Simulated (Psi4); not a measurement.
# SnTe (SMILES [Sn][Te]) at MP2/def2-TZVPD (density fitting with def2-universal-jkfit, core potential, density fitting for correlation, sweep point 3), part 2 of 2

Psi4 1.11. Earlier steps stand in the parts before.

### Step 3. The doublet anion at the same level

The input, input.dat:

```
memory 1600 MB

molecule mol {
  -1 2
  Sn     0.00000000     0.00000000     0.00000000
  Te     0.00000000     0.00000000     4.79380054
  units bohr
  symmetry c1
}

set {
  reference uhf
  puream true
  scf_type df
  num_frozen_docc 8
  df_basis_scf def2-universal-jkfit
  maxiter 150
}

e_tot = energy("mp2/def2-TZVPD")
```

Launch:

```bash
$ psi4 -i input.dat -o output.dat -n 1
```

output.dat:

```text
Psi4 1.11 release

   => Loading Basis Set <=

    Name: DEF2-TZVPD
    Role: ORBITAL
    Keyword: BASIS

    !!!  WARNING: ECP capability is in beta. Please check occupations closely.  !!!

         ---------------------------------------------------------
                                   SCF
                              UHF Reference
                        1 Threads,   1525 MiB Core
         ---------------------------------------------------------

  ==> Geometry <==

    Molecular point group: c1
    Full point group: C_inf_v

    Geometry (in Bohr), charge = -1, multiplicity = 2:

       Center              X                  Y                   Z               Mass
    ------------   -----------------  -----------------  -----------------  -----------------
         SN           0.000000000000     0.000000000000    -2.492888389610   119.902201630000
         TE           0.000000000000     0.000000000000     2.300912150390   129.906222748000

  Running in c1 symmetry.

  Rotational constants: A = ************  B =      0.04201  C =      0.04201 [cm^-1]
  Rotational constants: A = ************  B =   1259.51975  C =   1259.51975 [MHz]
  Nuclear repulsion =  110.142254687968304

  Charge       = -1
  Multiplicity = 2
  Electrons    = 47
  Nalpha       = 24
  Nbeta        = 23

  ==> Algorithm <==

  SCF Algorithm Type is DF.
  DIIS enabled.
  MOM disabled.
  Fractional occupation disabled.
  Guess Type is SAD.
  Energy threshold   = 1.00e-08
  Density threshold  = 1.00e-08
  Integral threshold = 1.00e-12

  ==> Primary Basis <==

  Basis Set: DEF2-TZVPD
    Blend: DEF2-TZVPD
    Number of shells: 37
    Number of basis functions: 115
    Number of Cartesian functions: 135
    Spherical Harmonics?: true
    Max angular momentum: 3

  Core potential: DEF2-TZVPD
    Number of shells: 8
    Number of ECP primitives: 36
    Number of ECP core electrons: 56
    Max angular momentum: 3

   => Loading Basis Set <=

    Name: DEF2-UNIVERSAL-JKFIT
    Role: JKFIT
    Keyword: DF_BASIS_SCF

  ==> Integral Setup <==

  DFHelper Memory: AOs need 0.047 GiB; user supplied 1.118 GiB.
  SCF_SUBTYPE=INCORE selected. In-core MEM_DF algorithm will be used.
  Using in-core AOs.

  ==> MemDFJK: Density-Fitted J/K Matrices <==

    J tasked:                   Yes
    K tasked:                   Yes
    wK tasked:                   No
    Memory [MiB]:              1144
    Algorithm:                 Core
    Schwarz Cutoff:           1E-12
    Mask sparsity (%):       1.0284
    Fitting Condition:        1E-10

   => Auxiliary Basis Set <=

  Basis Set: DEF2-UNIVERSAL-JKFIT
    Blend: DEF2-UNIVERSAL-JKFIT
    Number of shells: 92
    Number of basis functions: 436
    Number of Cartesian functions: 618
    Spherical Harmonics?: true
    Max angular momentum: 5

  Minimum eigenvalue in the overlap matrix is 6.5392495856E-04.
  Reciprocal condition number of the overlap matrix is 1.2968679987E-04.
    Using symmetric orthogonalization.

  ==> Pre-Iterations <==

  SCF Guess: Superposition of Atomic Densities via on-the-fly atomic UHF (no occupation information).

   -------------------------
    Irrep   Nso     Nmo
   -------------------------
     A        115     115
   -------------------------
    Total     115     115
   -------------------------

  ==> Iterations <==

                           Total Energy        Delta E     RMS |[F,P]|

   @DF-UHF iter SAD:  -477.08072944880712   -4.77081e+02   0.00000e+00
   @DF-UHF iter   1:  -479.56923473300867   -2.48851e+00   1.06634e-02 ADIIS/DIIS
   @DF-UHF iter   2:  -478.30061948328063    1.26862e+00   1.38950e-02 ADIIS/DIIS
   @DF-UHF iter   3:  -480.35521385274450   -2.05459e+00   2.57420e-03 ADIIS/DIIS
   @DF-UHF iter   4:  -480.43224299333406   -7.70291e-02   1.11433e-03 ADIIS/DIIS
   @DF-UHF iter   5:  -480.44164303397639   -9.40004e-03   3.47016e-04 ADIIS/DIIS
   @DF-UHF iter   6:  -480.44322640440276   -1.58337e-03   1.19801e-04 ADIIS/DIIS
   @DF-UHF iter   7:  -480.44367190592476   -4.45502e-04   4.36604e-05 DIIS
   @DF-UHF iter   8:  -480.44374345496277   -7.15490e-05   1.89459e-05 DIIS
   @DF-UHF iter   9:  -480.44376200710042   -1.85521e-05   9.42662e-06 DIIS
   @DF-UHF iter  10:  -480.44376800555835   -5.99846e-06   5.65103e-06 DIIS
   @DF-UHF iter  11:  -480.44377080324603   -2.79769e-06   4.59543e-06 DIIS
   @DF-UHF iter  12:  -480.44377376466218   -2.96142e-06   3.56576e-06 DIIS
   @DF-UHF iter  13:  -480.44377725515704   -3.49049e-06   2.06061e-06 DIIS
   @DF-UHF iter  14:  -480.44377835911098   -1.10395e-06   1.09926e-06 DIIS
   @DF-UHF iter  15:  -480.44377852369058   -1.64580e-07   6.14102e-07 DIIS
   @DF-UHF iter  16:  -480.44377856552978   -4.18392e-08   2.57853e-07 DIIS
   @DF-UHF iter  17:  -480.44377857061369   -5.08390e-09   1.34563e-07 DIIS
   @DF-UHF iter  18:  -480.44377857172958   -1.11589e-09   5.53654e-08 DIIS
   @DF-UHF iter  19:  -480.44377857188675   -1.57172e-10   2.13650e-08 DIIS
   @DF-UHF iter  20:  -480.44377857190614   -1.93836e-11   9.98149e-09 DIIS
  Energy and wave function converged.

  ==> Post-Iterations <==

   @Spin Contamination Metric:   2.458597948E-02
   @S^2 Expected:                7.500000000E-01
   @S^2 Observed:                7.745859795E-01
   @S   Expected:                5.000000000E-01
   @S   Observed:                5.000000000E-01

    Orbital Energies [Eh]
    ---------------------

    Alpha Occupied:

       1A     -6.890847     2A     -5.680269     3A     -4.858500
       4A     -4.856990     5A     -4.855571     6A     -3.870348
       7A     -3.867705     8A     -3.862894     9A     -1.715758
      10A     -1.714280    11A     -1.711812    12A     -1.710312
      13A     -1.709931    14A     -1.136602    15A     -1.134510
      16A     -1.132504    17A     -1.129006    18A     -1.126532
      19A     -0.585631    20A     -0.360856    21A     -0.155453
      22A     -0.142764    23A     -0.124073    24A     -0.050143

    Alpha Virtual:

      25A      0.156004    26A      0.162360    27A      0.164125
      28A      0.164447    29A      0.181330    30A      0.215200
      31A      0.245609    32A      0.245941    33A      0.263667
      34A      0.270125    35A      0.302442    36A      0.321085
      37A      0.328982    38A      0.329349    39A      0.346759
      40A      0.346952    41A      0.349828    42A      0.359840
      43A      0.365876    44A      0.472140    45A      0.508304
      46A      0.525449    47A      0.526071    48A      0.536794
      49A      0.537891    50A      0.553311    51A      0.560580
      52A      0.645326    53A      0.676532    54A      0.676636
      55A      0.732897    56A      0.735528    57A      0.742678
      58A      0.768151    59A      1.021647    60A      1.075160
      61A      1.075286    62A      1.081005    63A      1.082328
      64A      1.090338    65A      1.090339    66A      1.113251
      67A      1.138893    68A      1.139524    69A      1.275955
      70A      1.275955    71A      1.342517    72A      1.342569
      73A      1.386266    74A      1.475606    75A      1.478696
      76A      1.487790    77A      1.578413    78A      1.582585
      79A      1.604537    80A      1.604586    81A      1.611002
      82A      1.683148    83A      1.685624    84A      1.951602
      85A      1.951611    86A      1.984843    87A      1.993317
      88A      1.995985    89A      2.120313    90A      2.747724
      91A      2.747730    92A      2.772612    93A      2.772715
      94A      2.869237    95A      2.879798    96A      3.027952
      97A      3.479878    98A      3.479879    99A      3.498919
     100A      3.498951   101A      3.593002   102A      3.598106
     103A      3.602243   104A      3.944288   105A      4.659072
     106A     37.027781   107A     37.579805   108A     37.581328
     109A     37.750481   110A     39.683207   111A     39.684047
     112A     39.810809   113A     41.855351   114A    105.392931
     115A    114.229258

    Beta Occupied:

       1A     -6.890534     2A     -5.677867     3A     -4.858673
       4A     -4.858070     5A     -4.853379     6A     -3.870710
       7A     -3.863775     8A     -3.859254     9A     -1.716208
      10A     -1.714835    11A     -1.710811    12A     -1.709831
      13A     -1.708980    14A     -1.135889    15A     -1.132548
      16A     -1.130465    17A     -1.124658    18A     -1.122789
      19A     -0.579175    20A     -0.314087    21A     -0.131633
      22A     -0.129712    23A     -0.117779

    Beta Virtual:

      24A      0.157771    25A      0.162182    26A      0.164621
      27A      0.174369    28A      0.185222    29A      0.199842
      30A      0.218828    31A      0.255381    32A      0.256581
      33A      0.272525    34A      0.284380    35A      0.304900
      36A      0.325165    37A      0.330829    38A      0.331928
      39A      0.350135    40A      0.352172    41A      0.356795
      42A      0.371452    43A      0.391945    44A      0.473998
      45A      0.516530    46A      0.535057    47A      0.543399
      48A      0.555703    49A      0.558296    50A      0.563126
      51A      0.581074    52A      0.652887    53A      0.682753
      54A      0.683013    55A      0.735588    56A      0.747895
      57A      0.750132    58A      0.776726    59A      1.023580
      60A      1.084807    61A      1.088929    62A      1.090168
      63A      1.104440    64A      1.118205    65A      1.118482
      66A      1.119287    67A      1.142921    68A      1.162852
      69A      1.278534    70A      1.278537    71A      1.347358
      72A      1.347398    73A      1.389458    74A      1.474167
      75A      1.485141    76A      1.492706    77A      1.577782
      78A      1.593746    79A      1.612255    80A      1.625178
      81A      1.627360    82A      1.685136    83A      1.701029
      84A      1.953377    85A      1.953514    86A      1.986229
      87A      1.991304    88A      1.998800    89A      2.123419
      90A      2.752718    91A      2.752732    92A      2.775890
      93A      2.776034    94A      2.870091    95A      2.883811
      96A      3.029797    97A      3.480146    98A      3.480146
      99A      3.499229   100A      3.499275   101A      3.595328
     102A      3.597907   103A      3.603335   104A      3.947548
     105A      4.659634   106A     37.028827   107A     37.579953
     108A     37.585216   109A     37.750357   110A     39.682741
     111A     39.684992   112A     39.810718   113A     41.855477
     114A    105.392941   115A    114.229357

    Final Occupation by Irrep:
              A
    DOCC [    23 ]
    SOCC [     1 ]
    NA   [    24 ]
    NB   [    23 ]

  @DF-UHF Final Energy:  -480.44377857190614

   => Energetics <=

    Nuclear Repulsion Energy =            110.1422546879683040
    One-Electron Energy =               -1072.5771118583879797
    Two-Electron Energy =                 481.9910785985135817
    Total Energy =                       -480.4437785719061367

  UHF NO Occupations:
  HONO-2 :   22  A 1.9965650
  HONO-1 :   23  A 1.9939917
  HONO-0 :   24  A 1.0000000
  LUNO+0 :   25  A 0.0060083
  LUNO+1 :   26  A 0.0034350
  LUNO+2 :   27  A 0.0021699
  LUNO+3 :   28  A 0.0005074

Computation Completed

Properties will be evaluated at   0.000000,   0.000000,   0.000000 [a0]

Properties computed using the SCF density matrix

 Multipole Moments:

 ------------------------------------------------------------------------------------
     Multipole            Electronic (a.u.)      Nuclear  (a.u.)        Total (a.u.)
 ------------------------------------------------------------------------------------

 L = 1.  Multiply by 2.5417464519 to convert [e a0] to [Debye]
 Dipole X            :          0.0000002            0.0000000            0.0000002
 Dipole Y            :          0.0000002            0.0000000            0.0000002
 Dipole Z            :         -0.8547225            0.3783470           -0.4763754
 Magnitude           :                                                    0.4763754

 ------------------------------------------------------------------------------------

	total time  =          7 seconds =       0.12 minutes

  //>>>>>>>>>>>>>>>>>>>>>>>>>>>>>>>>>>>//
  //               DFMP2               //
  //<<<<<<<<<<<<<<<<<<<<<<<<<<<<<<<<<<<//

   => Loading Basis Set <=

    Name: (DEF2-TZVPD AUX)
    Role: RIFIT
    Keyword: DF_BASIS_MP2

	 --------------------------------------------------------
	                          DF-MP2
	      2nd-Order Density-Fitted Moller-Plesset Theory
	              UMP2 Wavefunction,   1 Threads

	 --------------------------------------------------------

	 --------------------------------------------------------
	                 NBF =   115, NAUX =   400
	 --------------------------------------------------------
	   CLASS    FOCC     OCC    AOCC    AVIR     VIR    FVIR
	   ALPHA       8      24      16      91      91       0
	    BETA       8      23      15      92      92       0
	 --------------------------------------------------------

	-----------------------------------------------------------
	 ==================> DF-MP2 Energies <====================
	-----------------------------------------------------------
	 Reference Energy          =    -480.4437785719061367 [Eh]
	 Singles Energy            =      -0.0000000000000000 [Eh]
	 Same-Spin Energy          =      -0.2783754780475333 [Eh]
	 Opposite-Spin Energy      =      -0.4830241017636190 [Eh]
	 Correlation Energy        =      -0.7613995798111522 [Eh]
	 Total Energy              =    -481.2051781517172913 [Eh]
	-----------------------------------------------------------
	 ================> DF-SCS-MP2 Energies <==================
	-----------------------------------------------------------
	 SCS Same-Spin Scale       =       0.3333333333333333 [-]
	 SCS Opposite-Spin Scale   =       1.2000000000000000 [-]
	 SCS Same-Spin Energy      =      -0.0927918260158444 [Eh]
	 SCS Opposite-Spin Energy  =      -0.5796289221163428 [Eh]
	 SCS Correlation Energy    =      -0.6724207481321872 [Eh]
	 SCS Total Energy          =    -481.1161993200383336 [Eh]
	-----------------------------------------------------------

	total time  =          1 seconds =       0.02 minutes

    Psi4 run time: 0:00:07.44
```

Wall time 9.3 s (1 thread of Intel Xeon Platinum 8175M at 2.50GHz (Skylake/Cascade Lake), shared host); peak memory 0.25 GiB.

### Step 4. What came out

What follows sums up all 2 parts.

Level: MP2/def2-TZVPD (density fitting with def2-universal-jkfit, core potential, density fitting for correlation, sweep point 3), 8 core orbitals frozen.

| quantity | value |
| --- | --- |
| singlet SnTe: total energy | -481.17471 Eh |
| singlet SnTe: HOMO energy (Hartree–Fock orbitals) | -8.39 eV |
| singlet SnTe: LUMO energy (Hartree–Fock orbitals) | -0.24 eV |
| singlet SnTe: HOMO–LUMO gap (Hartree–Fock orbitals) | 8.15 eV |
| singlet SnTe: correlation energy (8 core orbitals frozen) | -761.0 mEh |
| doublet anion: total energy | -481.20518 Eh |
| doublet anion: HOMO energy (Hartree–Fock orbitals) (highest over α and β) | -1.36 eV |
| doublet anion: LUMO energy (Hartree–Fock orbitals) (lowest over α and β) | 4.25 eV |
| doublet anion: correlation energy (8 core orbitals frozen) | -761.4 mEh |
| doublet anion: ⟨S²⟩ of the reference determinant | 0.775 |
| vertical electron affinity (to the doublet anion) | 0.829 eV |

In words: At fixed nuclei the extra electron is bound by 0.83 eV (80.0 kJ/mol).
